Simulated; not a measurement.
**triplet BH3Br− at 6 levels**

Wanted: a comparison of 6 runs (U-r2SCAN/STO-3G, U-revPBE/STO-3G, UB2PLYP/STO-3G, UPBE/STO-3G, UMP2/STO-3G, UCCSDT/STO-3G) of triplet BH3Br−. 

Program for the calculation: unnamed code.

11 further runs of the same task are left out: 8 that didn't finish, 3 set aside as unsound or not needed.

## 1. The system as given

BH3Br−: 5 atoms, total charge -1, spin state triplet. As SMILES of the parent species, `[BH3-]Br`. The shape is that of a GFN2-xTB optimisation. That shape belongs to the parent species and isn't relaxed for this state.

Bond lengths: B1–Br2 2.026 Å, B1–H3 1.211 Å, B1–H4 1.211 Å, B1–H5 1.211 Å. Angles: Br2–B1–H3 107.6°, Br2–B1–H4 107.5°, Br2–B1–H5 107.6°, H3–B1–H4 111.3°, H3–B1–H5 111.3°, H4–B1–H5 111.3°.

## 2. The energy at U-r2SCAN/STO-3G (run 1)

input.yaml

```yaml
crystal:
  periodic: [false, false, false]
  atoms:
    - symbol: B
      position_ang: [0.105540, -0.047320, 0.145720]
    - symbol: Br
      position_ang: [-1.044180, 0.467760, -1.441330]
    - symbol: H
      position_ang: [1.234050, -0.217200, -0.260310]
    - symbol: H
      position_ang: [-0.352540, -1.066680, 0.613040]
    - symbol: H
      position_ang: [0.057130, 0.863440, 0.942890]
basis:
  gaussian:
    orbitals: STO-3G
total_charge: -1
magnetization:
  spin_polarized: true
  initial_magnetization: 2
hamiltonian:
  xc: {name: r2SCAN}
accuracy: high
```

Launch:

```bash
$ dft run input.yaml --threads 1 --pin off --max-ram 2610MiB --events-out events.jsonl --progress --plain --runs-dir runs
```

Output:

```text
Warning: RAYON_NUM_THREADS=1 ignored (pool sized by the plan → 1); use --threads N
Functional definition: r2SCAN
  name "r2SCAN"
  parameter k0 = 0.174
  parameter k1 = 0.065
  parameter a1 = 4.9479
  exchange = r2scan_x(k0 = k0, k1 = k1, a1 = a1)
  correlation = r2scan_c
364 factors; integrals over basis functions are off by at most 3.8e-8 eV
mean field evaluation 1: about -69985.9314 eV, gradient 9.2e0 eV
mean field evaluation 2: about -69984.4283 eV, gradient 9.9e0 eV
mean field evaluation 4: about -69987.4309 eV, gradient 2.9e0 eV
mean field evaluation 8: about -69987.4757 eV, gradient 3.3e0 eV
mean field evaluation 16: about -69987.5638 eV, gradient 5.4e-4 eV
mean field evaluation 32: about -69987.5573 eV, gradient 1.5e-1 eV
mean field evaluation 64: about -69987.5484 eV, gradient 1.1e-1 eV
mean field -69987.56422547 eV, -2571.9955460113 hartree, gradient 1.1e-8 eV, S^2 2.001642; 8 other end points of the search recorded, 0 dependent functions left out
reference -69987.56422617 eV, -2571.9955460369 hartree; 23, 21 occupied and 3, 5 virtual orbitals, 364 factors
Total energy: -69987.56422617 eV, -2571.9955460369 hartree
```

Run time: 24 s. Hardware: 1 thread of Arm Neoverse V1, shared host; peak memory 0.23 GiB.

## 3. A single-point energy at U-revPBE/STO-3G (run 2)

molecule.yaml

```yaml
crystal:
  periodic: [false, false, false]
  atoms:
    - {symbol: B, position_ang: [0.105540, -0.047320, 0.145720]}
    - {symbol: Br, position_ang: [-1.044180, 0.467760, -1.441330]}
    - {symbol: H, position_ang: [1.234050, -0.217200, -0.260310]}
    - {symbol: H, position_ang: [-0.352540, -1.066680, 0.613040]}
    - {symbol: H, position_ang: [0.057130, 0.863440, 0.942890]}
basis:
  gaussian: {orbitals: STO-3G}
total_charge: -1
magnetization: {spin_polarized: true, initial_magnetization: 2}
hamiltonian: {xc: {name: revPBE}}
accuracy: high
```

Launch:

```bash
$ dft run molecule.yaml --threads 1 --pin off --max-ram 2610MiB --events-out events.jsonl --progress --plain --runs-dir runs
```

Output:

```text
Warning: RAYON_NUM_THREADS=1 ignored (pool sized by the plan → 1); use --threads N
Functional definition: revPBE
  name "revPBE"
  parameter kappa = 1.245
  parameter beta = 0.06672455060314922
  exchange = pbe_x(kappa = kappa, mu = beta*pi^2/3)
  correlation = pbe_c(beta = beta)
364 factors; integrals over basis functions are off by at most 3.8e-8 eV
mean field evaluation 1: about -69977.3983 eV, gradient 9.4e0 eV
mean field evaluation 2: about -69975.7001 eV, gradient 1.0e1 eV
mean field evaluation 4: about -69979.0872 eV, gradient 3.0e0 eV
mean field evaluation 8: about -69979.1857 eV, gradient 2.5e0 eV
mean field evaluation 16: about -69979.2170 eV, gradient 3.8e-4 eV
mean field evaluation 32: about -69979.2171 eV, gradient 1.3e-3 eV
mean field evaluation 64: about -69979.2034 eV, gradient 2.3e-1 eV
mean field -69979.21706823 eV, -2571.6887936404 hartree, gradient 2.6e-8 eV, S^2 2.001104; 6 other end points of the search recorded, 0 dependent functions left out
reference -69979.21707020 eV, -2571.6887937129 hartree; 23, 21 occupied and 3, 5 virtual orbitals, 364 factors
Total energy: -69979.21707020 eV, -2571.6887937129 hartree
```

It took 7.5 s on 1 thread of Arm Neoverse V1, shared host; peak memory 0.13 GiB.

Runs 3 to 4 aren't shown in full; the table further down has their settings and results.

## 4. The energy at UMP2/STO-3G (run 5)

run.yaml

```yaml
basis:
  gaussian: {orbitals: STO-3G}
crystal:
  periodic: [false, false, false]
  atoms:
    - symbol: B
      position_ang: [0.105540, -0.047320, 0.145720]
    - symbol: Br
      position_ang: [-1.044180, 0.467760, -1.441330]
    - symbol: H
      position_ang: [1.234050, -0.217200, -0.260310]
    - symbol: H
      position_ang: [-0.352540, -1.066680, 0.613040]
    - symbol: H
      position_ang: [0.057130, 0.863440, 0.942890]
total_charge: -1
magnetization: {spin_polarized: true, initial_magnetization: 2}
correlation: {method: mp2, frozen_orbitals: {B: 1, Br: 9, H: 0}}
accuracy: high
```

Launch:

```bash
$ dft run run.yaml --threads 1 --pin off --max-ram 2610MiB --events-out events.jsonl --progress --plain --runs-dir runs
```

Output:

```text
Warning: RAYON_NUM_THREADS=1 ignored (pool sized by the plan → 1); use --threads N
Functional definition: HF
  name "HF"
  exchange = exact_x
  correlation = 0
364 factors; integrals over basis functions are off by at most 3.8e-8 eV
mean field evaluation 1: about -69940.6792 eV, gradient 8.4e0 eV
mean field evaluation 2: about -69940.8074 eV, gradient 8.4e0 eV
mean field evaluation 4: about -69941.6839 eV, gradient 1.3e0 eV
mean field evaluation 8: about -69941.7736 eV, gradient 4.4e-3 eV
mean field evaluation 16: about -69941.7725 eV, gradient 6.8e-4 eV
mean field evaluation 32: about -69941.7725 eV, gradient 4.6e-3 eV
mean field evaluation 64: about -69941.4458 eV, gradient 8.2e-1 eV
mean field evaluation 96: about -69941.7725 eV, gradient 6.9e-3 eV
mean field -69941.77250529 eV, -2570.3127313333 hartree, gradient 1.5e-8 eV, S^2 2.004713; 9 other end points of the search recorded, 0 dependent functions left out
10 core orbitals not correlated: weight in the atoms' cores, before any rotation towards them, 1.000 or more for the frozen orbitals, at most 0.000 for the correlated occupied ones
reference -69941.77250529 eV, -2570.3127313333 hartree; 13, 11 occupied and 3, 5 virtual orbitals, 364 factors
second order -0.97210144 eV of doubles, -0.00000000 eV of singles
Total energy: -69942.74460673 eV, -2570.3484554022 hartree
```

Run time: 1.2 s. Hardware: 1 thread of Arm Neoverse V1, shared host.

## 5. The energy at UCCSDT/STO-3G (run 6)

input.yaml

```yaml
crystal:
  periodic: [false, false, false]
  atoms:
    - {symbol: B, position_ang: [0.105540, -0.047320, 0.145720]}
    - {symbol: Br, position_ang: [-1.044180, 0.467760, -1.441330]}
    - {symbol: H, position_ang: [1.234050, -0.217200, -0.260310]}
    - {symbol: H, position_ang: [-0.352540, -1.066680, 0.613040]}
    - {symbol: H, position_ang: [0.057130, 0.863440, 0.942890]}
basis:
  gaussian:
    orbitals: STO-3G
total_charge: -1
magnetization:
  spin_polarized: true
  initial_magnetization: 2
correlation:
  method: ccsdt
  frozen_orbitals: {B: 1, Br: 9, H: 0}
accuracy: high
scf:
  omitted_lower_state_checks: [cluster_reference, increment]
```

Launch:

```bash
$ dft run input.yaml --threads 1 --pin off --max-ram 2610MiB --events-out events.jsonl --progress --plain --runs-dir runs
```

Output:

```text
Warning: RAYON_NUM_THREADS=1 ignored (pool sized by the plan → 1); use --threads N
[... 15 lines left out ...]
10 core orbitals not correlated: weight in the atoms' cores, before any rotation towards them, 1.000 or more for the frozen orbitals, at most 0.000 for the correlated occupied ones
[... 63 lines left out ...]
Total energy: -69943.26935289 eV, -2570.3677394679 hartree
Checks for a lower state left out: cluster_reference, increment
```

Wall time 4.5 s (1 thread of Arm Neoverse V1, shared host); peak memory 0.1 GiB.

## 6. All runs side by side

```tsv
run	level	frozen core orbitals	energy (Eh)	⟨S²⟩	wall time
1	U-r2SCAN/STO-3G	–	-2571.995546	2.002	24 s
2	U-revPBE/STO-3G	–	-2571.688794	2.001	7.5 s
3	UB2PLYP/STO-3G	10	-2571.511536	2.001	29 s
4	UPBE/STO-3G	–	-2571.434228	2.001	7.8 s
5	UMP2/STO-3G	10	-2570.348455	2.005	1.2 s
6	UCCSDT/STO-3G	10	-2570.367739	2.005	4.5 s
```

## 7. Summary of results

```
                                           quantity           value
                                run 6: total energy  -2570.36774 Eh
run 6: correlation energy (10 core orbitals frozen)       -55.0 mEh
           run 6: ⟨S²⟩ of the reference determinant           2.005
                               run 6: T1 diagnostic           0.013
```

In words: Totals of different functionals can't be ranked against each other. In runs 1, 2, 3, 4, 5, 6 the basis is minimal, so the values are rough. All runs together took 74 s, the longest 29 s.
